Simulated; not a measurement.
# Nb3Ag: from a guess to a relaxed structure, part 2 of 2

The task: take a trial cell of Nb3Ag to zero force and stress.

DFT PBE, scalar-relativistic, plane waves, PAW. Earlier steps stand in the parts before.

## 4. Spin check on a coarse mesh

The input, input.yaml:

```yaml
crystal:
  lattice:
    - [4.9900002224, 0.0, 0.0]
    - [0.0, 4.9900002224, 0.0]
    - [0.0, 0.0, 4.9900002224]
  atoms:
    - { symbol: Nb, position: [0.0, 0.5, 0.5], spin: 1.0 }
    - { symbol: Nb, position: [0.5, 0.0, 0.5], spin: 1.0 }
    - { symbol: Nb, position: [0.5, 0.5, 0.0], spin: 1.0 }
    - { symbol: Ag, position: [0.5, 0.5, 0.5] }
basis:
  ecutwfc: 420
kpoints:
  mp_grid: { grid: [4, 4, 4] }
hamiltonian:
  xc: pbe
scf:
  occupations: { method: gaussian, width: 0.1 }
  lower_state_search: "off"
output:
  forces: true
  stress: true
  eigenvalues: true
  populations: true
magnetization:
  spin_polarized: true
```

Run with:

```console
$ dft run input.yaml --threads 1 --pin off --max-ram 2560MiB --backend cpu --events-out ev --progress --plain --runs-dir out
```

The program printed, cut to the lines that bear on the results:

```text
[...]
SCF converged after 18 iterations
Magnetization: 1.5271 μB (29.7635 up, 28.2365 down)
Absolute magnetization: 1.5362 μB (∫|ρ↑−ρ↓|, with the PAW one-centre terms)
Spin contamination: 0.0078 ħ² per cell (⟨S²⟩ above its minimum at these occupations)
Per-site moments (μB) at R_I (Å): [(0.2879297866546539, 1.0291875458700002), (0.2879297866546545, 1.0291875458700002), (0.2879297866546534, 1.0291875458700002), (0.07145882753583659, 1.0291875458700002)]
Free energy (F): -21236.098074 eV
[...]
E sigma→0 (E₀):  -21236.076912 eV
Entropy (-TS):   -0.042322 eV (-10.581 meV/atom)
Fermi energy:    8.875642 eV
[...]
--- Forces (eV/Å), atoms counted from 1 ---
  atom   1  Nb     0.00000000    -0.00000000    -0.00000000
  atom   2  Nb     0.00000000    -0.00000000    -0.00000000
  atom   3  Nb     0.00000000     0.00000000    -0.00000000
  atom   4  Ag     0.00000000    -0.00000000     0.00000000
[...]
--- Stress (GPa, compression-positive) ---
        0.239452       0.000000      -0.000000
        0.000000       0.239452       0.000000
        0.000000       0.000000       0.239452
  P = ⅓ Tr σ = 0.2395 GPa (2.395 kbar)
--- Band table (eV; the first three rows and the last of 20) ---
[...]
--- Löwdin populations: 4 sites ---
  site symbol       q [e]    m [muB]
     0     Nb     13.0737     0.4960
     1     Nb     13.0737     0.4960
     2     Nb     13.0737     0.4960
     3     Ag     18.4205     0.0421
  spilling = 0.006179 (of n_electrons = 58.000000)
```

Wall time 8.6 s (1 thread of Arm Neoverse V2, shared host); peak memory 0.4 GiB.

By site:

| atom | moment in the atom's sphere (μB) | Löwdin electrons |
| --- | --- | --- |
| Nb1 | 0.29 | 13.07 |
| Nb2 | 0.29 | 13.07 |
| Nb3 | 0.29 | 13.07 |
| Ag4 | 0.07 | 18.42 |

The Löwdin counts miss 0.36 of the 58 electrons, which the atomic orbitals do not span, so they are no charges.

The same cell is solved with trial moments on Nb. The largest site moment that stays is 0.29 μB and the cell's total 1.53 μB. The workflow keeps spin only above 0.25 μB on a site, so spin is kept from here on.

## 5. Final relaxation

The end of the coarse run is made exact in the group found at a tolerance of 0.06 Å and reduced to its primitive cell.

The input, input.yaml:

```yaml
crystal:
  lattice:
    - [4.9900002224, 0.0, 0.0]
    - [0.0, 4.9900002224, 0.0]
    - [0.0, 0.0, 4.9900002224]
  atoms:
    - { symbol: Nb, position: [0.0, 0.5, 0.5], spin: 0.32 }
    - { symbol: Nb, position: [0.5, 0.0, 0.5], spin: 0.32 }
    - { symbol: Nb, position: [0.5, 0.5, 0.0], spin: 0.32 }
    - { symbol: Ag, position: [0.5, 0.5, 0.5] }
basis:
  ecutwfc: 420
kpoints:
  mp_grid: { grid: [10, 10, 10] }
hamiltonian:
  xc: pbe
scf:
  occupations: { method: gaussian, width: 0.1 }
output:
  forces: true
  stress: true
  eigenvalues: true
  populations: true
  write_density: true
  write_potential: true
  elf: true
  volumetric_format: npy
magnetization:
  spin_polarized: true
relax:
  adjacent_minimum: "off"
  f_tol: 0.01
  max_steps: 80
  cell: { stress_tol: 0.05 }
```

Run with:

```console
$ dft run input.yaml --threads 1 --pin off --max-ram 2560MiB --backend cpu --events-out ev --progress --plain --runs-dir out
```

The program printed, cut to the lines that bear on the results:

```text
Warning: RAYON_NUM_THREADS=1 ignored (pool sized by the plan → 1); use --threads N
[...]
[... 4 set-up lines as earlier in the session ...]
[...]
Crystal: 4 atoms, lattice volume = 124.252 Å³
Basis set: ecut = 420 eV, 2469 PW (Γ), exchange–correlation on 72×72×72 points (8 copies of the dense FFT grid, shifted against one another)
Bands: 36, of which v1, the nominal top of the filled ones, is band 29 counted from 1 (28 counted from 0)
[... 1 set-up line as earlier in the session ...]
Space group: Pm-3m (ITA 221), of the structure as read, at distance tolerance 5.0e-5 Å
Magnetic group: BNS 221.92 (UNI 1594), of the structure as read, at distance tolerance 5.0e-5 Å
k-points: 56 of 1000
[...]
Starting moments: Σ|m| = 0.96 μB on 3 of 4 sites
[...]
  P = ⅓ Tr σ = -0.0061 GPa (-0.061 kbar)
--- Band table (eV; the first three rows and the last of 112) ---
[...]
--- Relaxed structure (3 steps of the walk, 3 accepted, 1 SCFs on fresh bases) ---
  F+E_penalty+E_count = -21236.08542817 eV   max|allowed force component| = 3.760e-29 eV/Å   (the final SCF, on the basis selected at the relaxed cell)
  cell:  # Å, volume = 125.3700 Å³
    - [5.004928246578742, -7.703719777548943e-34, -2.5679065925163143e-34]
    - [-5.135813185032629e-34, 5.004928246578742, 6.419766481290786e-35]
    - [-2.5679065925163143e-34, 6.419766481290786e-35, 5.004928246578742]
  atoms:
    - { symbol: Nb, position: [-5.645627441833543e-46, 0.5, 0.5] }
    - { symbol: Nb, position: [0.5, 4.096279194687299e-47, 0.5] }
    - { symbol: Nb, position: [0.5, 0.5, 2.6326732394408127e-47] }
    - { symbol: Ag, position: [0.5, 0.5, 0.5] }
--- Löwdin populations: 4 sites ---
  site symbol       q [e]    m [muB]
     0     Nb     13.0654     0.6233
     1     Nb     13.0654     0.6233
     2     Nb     13.0654     0.6233
     3     Ag     18.4407     0.0596
  spilling = 0.006259 (of n_electrons = 58.000000)
```

Wall time 2.5 min (1 thread of Arm Neoverse V2, shared host); peak memory 0.64 GiB.

The steps of the relaxation:

```csv
step,energy from step 1 (eV/cell),largest force component (eV/Å),pressure (GPa),volume (Å³)
1,0.0000,0.0000,0.61,124.25
2,-0.0011,0.0000,-0.36,126.03
3,-0.0019,0.0000,-0.01,125.37
4,-0.0021,0.0000,-0.01,125.37
```

Step 1 is the start. Step 4 repeats the geometry before it on a plane-wave basis chosen anew for that cell, so its energy need not be comparable with the rows above.

|  | before | after | change |
| --- | --- | --- | --- |
| a (Å) | 4.990 | 5.005 | +0.3 % |
| b (Å) | 4.990 | 5.005 | +0.3 % |
| c (Å) | 4.990 | 5.005 | +0.3 % |
| volume (Å³/atom) | 31.06 | 31.34 | +0.9 % |
| shortest distance (Å) | 2.495 | 2.502 | +0.3 % |
| space group (0.01 Å) | Pm-3m | Pm-3m | same |

The run keeps the 48 symmetry operations of the start, so it could not have lowered the symmetry.

Per atom:

| atom | moment in the atom's sphere (μB) | Löwdin electrons |
| --- | --- | --- |
| Nb1 | 0.36 | 13.07 |
| Nb2 | 0.36 | 13.07 |
| Nb3 | 0.36 | 13.07 |
| Ag4 | 0.08 | 18.44 |

The Löwdin counts miss 0.36 of the 58 electrons, which the atomic orbitals do not span, so they are no charges.

Density in a lattice plane of the grid's cell (edges 5.00 and 5.00 Å, at 0.500 of the third edge), which holds Nb and Ag.

Ten even steps from ' ' (0.05 e/Å³) to '@' (21.22 e/Å³):
```
                  ..::::::::::..                
                    ..........                  
                                                
                                                
                                                
                                                
                      ......                    
::....              ::--==--::              ....
::::::..          ..==**##**==..          ..::::
..::::..          ::++%%@@%%++::          ..::::
::::::..          ..==**##**==..          ..::::
::....              ::--==--::              ....
                      ......                    
                                                
                                                
                                                
                                                
                    ..........                  
                  ..::::::::::..                
                  ..::::..::::..                
```
Columns run along the first of these edges and rows up along the second, over one cell in 24 and 20 even steps from the bottom left corner. Atoms in the plane (fractional): Nb at (1.00, 0.50), Nb at (0.50, 0.00), Ag at (0.50, 0.50).

ELF in the same plane.

Ten even steps from ' ' (0.05) to '@' (0.88):
```
======----::::--**%%%%++--++%%%%**--::::----====
========--::..::==**%%%%%%%%%%**==::..::--======
------====--::..::--++**##**++--::..::--====----
::::::----==--::::..::::--::::..::::--==----::::
::::..::::--====--::::::::::::::--====--::::..::
====::....::====--::::::::::::::--====::....::==
%%##**--::::----::::--======--::::----::::--**##
%%%%%%**--::::::::==++******++==::::::::--**%%%%
--++%%##++::::::--++**%%%%%%**++--::::::++##%%++
  ::##%%++::::::--++##@@@@@@##++--::::::++%%##::
--++%%##++::::::--++**%%%%%%**++--::::::++##%%++
%%%%%%**--::::::::==++******++==::::::::--**%%%%
%%##**--::::----::::--======--::::----::::--**##
====::....::====--::::::::::::::--====::....::==
::::..::::--====--::::::::::::::--====--::::..::
::::::----==--::::..::::--::::..::::--==----::::
------====--::..::--++**##**++--::..::--====----
========--::..::==**%%%%%%%%%%**==::..::--======
======----::::--**%%%%++--++%%%%**--::::----====
======--::::::==##%%##::  ::##%%##==::::::--====
```
Columns run along the first of these edges and rows up along the second, over one cell in 24 and 20 even steps from the bottom left corner. Atoms in the plane (fractional): Nb at (1.00, 0.50), Nb at (0.50, 0.00), Ag at (0.50, 0.50).

Both are smooth fields of the valence electrons: close to the nuclei they are not physical.

Spin density (up less down) in a lattice plane of the grid's cell (edges 5.00 and 5.00 Å, at 0.500 of the third edge), which holds Nb and Ag.

Values in e/Å³, 12 rows by 12 columns:
```
0.00 0.00 0.00 0.01 0.03 0.07 0.09 0.07 0.03 0.01 0.00 0.00
0.00 0.00 0.01 0.01 0.02 0.04 0.06 0.04 0.02 0.01 0.01 0.00
0.01 0.01 0.01 0.01 0.01 0.01 0.02 0.01 0.01 0.01 0.01 0.01
0.03 0.03 0.02 0.01 0.00 0.00 0.00 0.00 0.00 0.01 0.02 0.03
0.06 0.07 0.04 0.01 0.00 0.04 0.03 0.04 0.00 0.01 0.04 0.07
0.09 0.09 0.06 0.02 0.00 0.03 0.10 0.03 0.00 0.02 0.06 0.09
0.06 0.07 0.04 0.01 0.00 0.04 0.03 0.04 0.00 0.01 0.04 0.07
0.03 0.03 0.02 0.01 0.00 0.00 0.00 0.00 0.00 0.01 0.02 0.03
0.01 0.01 0.01 0.01 0.01 0.01 0.02 0.01 0.01 0.01 0.01 0.01
0.00 0.00 0.01 0.01 0.02 0.04 0.06 0.04 0.02 0.01 0.01 0.00
0.00 0.00 0.00 0.01 0.03 0.07 0.09 0.07 0.03 0.01 0.00 0.00
0.00 0.00 0.00 0.01 0.03 0.06 0.09 0.06 0.03 0.01 0.00 0.00
```
Columns run along the first of these edges and rows up along the second, over one cell in 12 and 12 even steps from the bottom left corner. Atoms in the plane (fractional): Nb at (1.00, 0.50), Nb at (0.50, 0.00), Ag at (0.50, 0.50).

The highest ELF values outside the cores: 0.48 beside Ag, off the lines to its neighbours, 1.7 Å from Ag.

## 6. The same system, input altered

Changes to input.yaml since step 5:

```diff
@@ -11,3 +11,3 @@
 basis:
-  ecutwfc: 420
+  ecutwfc: "40 Ry/bohr"
 kpoints:
@@ -18,11 +18,7 @@
   occupations: { method: gaussian, width: 0.1 }
+  max_iter: 100
 output:
   forces: true
+  eigenvalues: true
   stress: true
-  eigenvalues: true
-  populations: true
-  write_density: true
-  write_potential: true
-  elf: true
-  volumetric_format: npy
 magnetization:
```

Run with:

```console
$ dft run input.yaml --threads 1 --pin off --max-ram 2560MiB --backend cpu --events-out ev --progress --plain --runs-dir out
```

The program printed:

```text
Error: YAML parse error: error: line 12 column 12: unknown unit factor `Ry/bohr`
  --> <input>:12:12
   |
10 |     - { symbol: Ag, position: [0.5, 0.5, 0.5] }
11 | basis:
12 |   ecutwfc: "40 Ry/bohr"
   |            ^ unknown unit factor `Ry/bohr`
13 | kpoints:
14 |   mp_grid: { grid: [10, 10, 10] }
   |
```

Wall time 0.02 s (1 thread of Arm Neoverse V2, shared host); peak memory 0.02 GiB.

## 7. Reading the log

Nothing was computed: the input was turned down at the start. Its message: «line 12 column 12: unknown unit factor `Ry/bohr`»

In the input, basis.ecutwfc is 40 Ry/bohr. A slip in the unit of the value.

The cure: set basis.ecutwfc to 420.

## 8. Outcome

What follows sums up all 2 parts. Changes of volume or cell count from the first structure of part 1.

```
                              quantity                                                                      value
symmetry at the end (tolerance 0.05 Å)                                                space group Pm-3m (No. 221)
                     conventional cell  a = 5.005 Å, b = 5.005 Å, c = 5.005 Å, α = 90.00°, β = 90.00°, γ = 90.00°
                                volume                                                              31.34 Å³/atom
              energy over the elements                                                              +2.84 eV/atom
                       gap on the mesh                                                               none (metal)
                          total moment                                                               1.94 μB/cell
```

In words: The space group Pm-3m (No. 221) is kept, and the volume per atom grows by 83.5 % from the first guess. The formation energy is positive, so the separate elements lie lower. No finished test with a distortion of lower symmetry is shown, so the end may be a saddle point. Other magnetic orders were not searched.
